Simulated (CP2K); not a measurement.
**GFN2-xTB run of C3H5Ge− (SMILES [GeH2-][CH]1C=C1)**

Aim: the vertical ionisation energy of C3H5Ge− at GFN2-xTB, from 2 runs. 

The results are computed with CP2K 2026.2.

1 further run of the same task is left out (set aside as unsound or not needed).

**1. The molecule**

The species is C3H5Ge− (9 atoms), meant as a singlet with charge -1. As SMILES, `[GeH2-][CH]1C=C1`. Geometry: a GFN2-xTB relaxation, a rough one for these elements and not checked as a minimum. This is one conformer, not always the lowest.

Bond lengths: Ge1–C2 2.041 Å, C2–C3 1.507 Å, C2–C4 1.513 Å, C3–C4 1.296 Å, Ge1–H5 1.706 Å, Ge1–H6 1.706 Å, C2–H7 1.114 Å, C3–H8 1.068 Å, C4–H9 1.069 Å. Some angles: Ge1–C2–C3 125.3°, Ge1–C2–C4 123.6°, C3–C2–C4 50.8°, C2–C3–C4 64.8°, C2–C4–C3 64.4°, Ge1–C2–H7 114.9°, C3–C2–H7 113.7°, C4–C2–H7 113.3°, C2–Ge1–H5 91.4°, C2–Ge1–H6 91.1°.

**2. The energy at GFN2-xTB**

gas.inp reads:

```
&GLOBAL
    PROJECT_NAME gas
    RUN_TYPE ENERGY
    PRINT_LEVEL MEDIUM
&END GLOBAL

&FORCE_EVAL
    METHOD Quickstep
    &DFT
        CHARGE -1
        MULTIPLICITY 1
        &QS
            METHOD XTB
            EPS_DEFAULT 1.0E-10
            &XTB
                GFN_TYPE TBLITE
                &TBLITE
                    METHOD GFN2
                &END TBLITE
                CHECK_ATOMIC_CHARGES F
            &END XTB
        &END QS
        ! cluster boundary conditions
        &POISSON
            PERIODIC NONE
            POISSON_SOLVER ANALYTIC
        &END POISSON
        ! SCF settings
        &SCF
            SCF_GUESS ATOMIC
            EPS_SCF 1.0E-07
            MAX_SCF 150
            ADDED_MOS 8
            &DIAGONALIZATION
                ALGORITHM STANDARD
            &END DIAGONALIZATION
            &MIXING
                METHOD DIRECT_P_MIXING
                ALPHA 0.4
            &END MIXING
        &END SCF
        ! extra output
        &PRINT
            &MOMENTS
                PERIODIC F
                REFERENCE COM
                MAX_MOMENT 1
            &END MOMENTS
            &MO ON
                ENERGIES T
                OCCUPATION_NUMBERS T
                NDIGITS 6
                &EACH
                    QS_SCF 0
                &END EACH
                ADD_LAST NUMERIC
            &END MO
            &HIRSHFELD OFF
            &END HIRSHFELD
        &END PRINT
    &END DFT
    &SUBSYS
        ! vacuum box
        &CELL
            ABC [angstrom] 15.5 15.9 16.4
            PERIODIC NONE
        &END CELL
        &COORD
            SCALED T
            Ge   0.48462935   0.62250252   0.46299055
            C    0.54581194   0.51255031   0.49091250
            C    0.50194935   0.42921195   0.50509787
            C    0.53223194   0.46525220   0.56995335
            H    0.46671387   0.58980881   0.36533933
            H    0.38738548   0.58077610   0.49010396
            H    0.61261452   0.50680881   0.46654238
            H    0.46775645   0.37749748   0.47895640
            H    0.54068419   0.46399937   0.63466067
        &END COORD
    &END SUBSYS
&END FORCE_EVAL
```

Started as:

```
$ OMP_NUM_THREADS=1 cp2k.psmp gas.inp > gas.out
```

Log:

```text
CP2K| version string:                                       CP2K version 2026.2
[...]
 GLOBAL| Method name                                                        CP2K
[...]
 GLOBAL| Run type                                                         ENERGY
[...]
                             - Atoms:                                          9
[...]
                             - Spherical basis functions:                     26
[...]
 Number of electrons:                                                         22
[...]
  *** SCF run converged in    22 steps ***
[...]
  Fermi energy:                                                -0.05837957333621
[...]
 TB_DIPOLE| Moment [Debye]          2.13052780       1.79179045       1.96655463
 TB_DIPOLE| Derivative [a.u.]       0.00000000       0.00000000       0.00000000
[...]
 ENERGY| Total FORCE_EVAL ( QS ) energy [hartree]            -10.957579523289350
[...]
```

It took 0.88 s on 1 thread of AMD EPYC 9R45 (Zen 5), shared host; peak memory 0.19 GiB.

**3. Doublet neutral C3H5Ge**

job.inp reads:

```
&GLOBAL
  PROJECT_NAME job
  RUN_TYPE ENERGY
  PRINT_LEVEL MEDIUM
&END GLOBAL

&FORCE_EVAL
  METHOD QUICKSTEP
  &DFT
    MULTIPLICITY 2
    LSD T
    &QS
      METHOD XTB
      EPS_DEFAULT 1.0E-10
      &XTB
        GFN_TYPE TBLITE
        &TBLITE
          METHOD GFN2
        &END TBLITE
        CHECK_ATOMIC_CHARGES F
      &END XTB
    &END QS
    &POISSON
      PERIODIC NONE
      POISSON_SOLVER ANALYTIC
    &END POISSON
    &SCF
      SCF_GUESS ATOMIC
      EPS_SCF 1.0E-07
      MAX_SCF 150
      ADDED_MOS 4
      &DIAGONALIZATION
        ALGORITHM STANDARD
      &END DIAGONALIZATION
      &MIXING
        METHOD DIRECT_P_MIXING
        ALPHA 0.4
      &END MIXING
    &END SCF
    &PRINT
      &MOMENTS
        PERIODIC F
        REFERENCE COM
        MAX_MOMENT 1
      &END MOMENTS
      &MO ON
        ENERGIES T
        OCCUPATION_NUMBERS T
        NDIGITS 6
        &EACH
          QS_SCF 0
        &END EACH
        ADD_LAST NUMERIC
      &END MO
      &HIRSHFELD OFF
      &END HIRSHFELD
    &END PRINT
  &END DFT
  &SUBSYS
    &CELL
      ABC 15.5 15.9 16.4
      PERIODIC NONE
    &END CELL
    &COORD
      SCALED T
      Ge   0.48462935   0.62250252   0.46299055
      C    0.54581194   0.51255031   0.49091250
      C    0.50194935   0.42921195   0.50509787
      C    0.53223194   0.46525220   0.56995335
      H    0.46671387   0.58980881   0.36533933
      H    0.38738548   0.58077610   0.49010396
      H    0.61261452   0.50680881   0.46654238
      H    0.46775645   0.37749748   0.47895640
      H    0.54068419   0.46399937   0.63466067
    &END COORD
  &END SUBSYS
&END FORCE_EVAL
```

Started as:

```
$ OMP_NUM_THREADS=1 cp2k.psmp job.inp > job.out
```

Log:

```text
CP2K| version string:                                       CP2K version 2026.2
[...]
 GLOBAL| Method name                                                        CP2K
[...]
 GLOBAL| Run type                                                         ENERGY
[...]
                             - Atoms:                                          9
[...]
                             - Spherical basis functions:                     26
[...]
 Number of electrons:                                                         11
[...]
  *** SCF run converged in    21 steps ***
[...]
  Fermi energy:                                                -0.35167084834207
[...]
 TB_DIPOLE| Moment [Debye]          1.07555980      -0.52532771       1.19043278
 TB_DIPOLE| Derivative [a.u.]       0.00000000       0.00000000       0.00000000
[...]
 ENERGY| Total FORCE_EVAL ( QS ) energy [hartree]            -10.723709043901156
[...]
```

Wall time 0.9 s (1 thread of AMD EPYC 9R45 (Zen 5), shared host); peak memory 0.19 GiB.

**4. Outcome**

Level: GFN2-xTB.

| quantity | value |
| --- | --- |
| singlet C3H5Ge−: total energy | -10.95758 Eh |
| singlet C3H5Ge−: HOMO energy | -3.32 eV |
| singlet C3H5Ge−: LUMO energy | -0.69 eV |
| singlet C3H5Ge−: HOMO–LUMO gap | 2.63 eV |
| doublet neutral C3H5Ge: total energy | -10.72371 Eh |
| doublet neutral C3H5Ge: dipole moment (from atomic charges alone) | 1.69 D |
| doublet neutral C3H5Ge: HOMO energy (highest over α and β) | -9.72 eV |
| doublet neutral C3H5Ge: LUMO energy (lowest over α and β) | -9.42 eV |
| vertical detachment energy (to the doublet neutral) | 6.364 eV |

In words: The vertical ionisation energy comes to 6.36 eV (614 kJ/mol). xTB total energies overstate such differences by several eV unless an empirical shift is taken off; none is applied here. The dipole (doublet neutral C3H5Ge) comes from point charges on the atoms alone, without atomic dipoles, so it is partial.
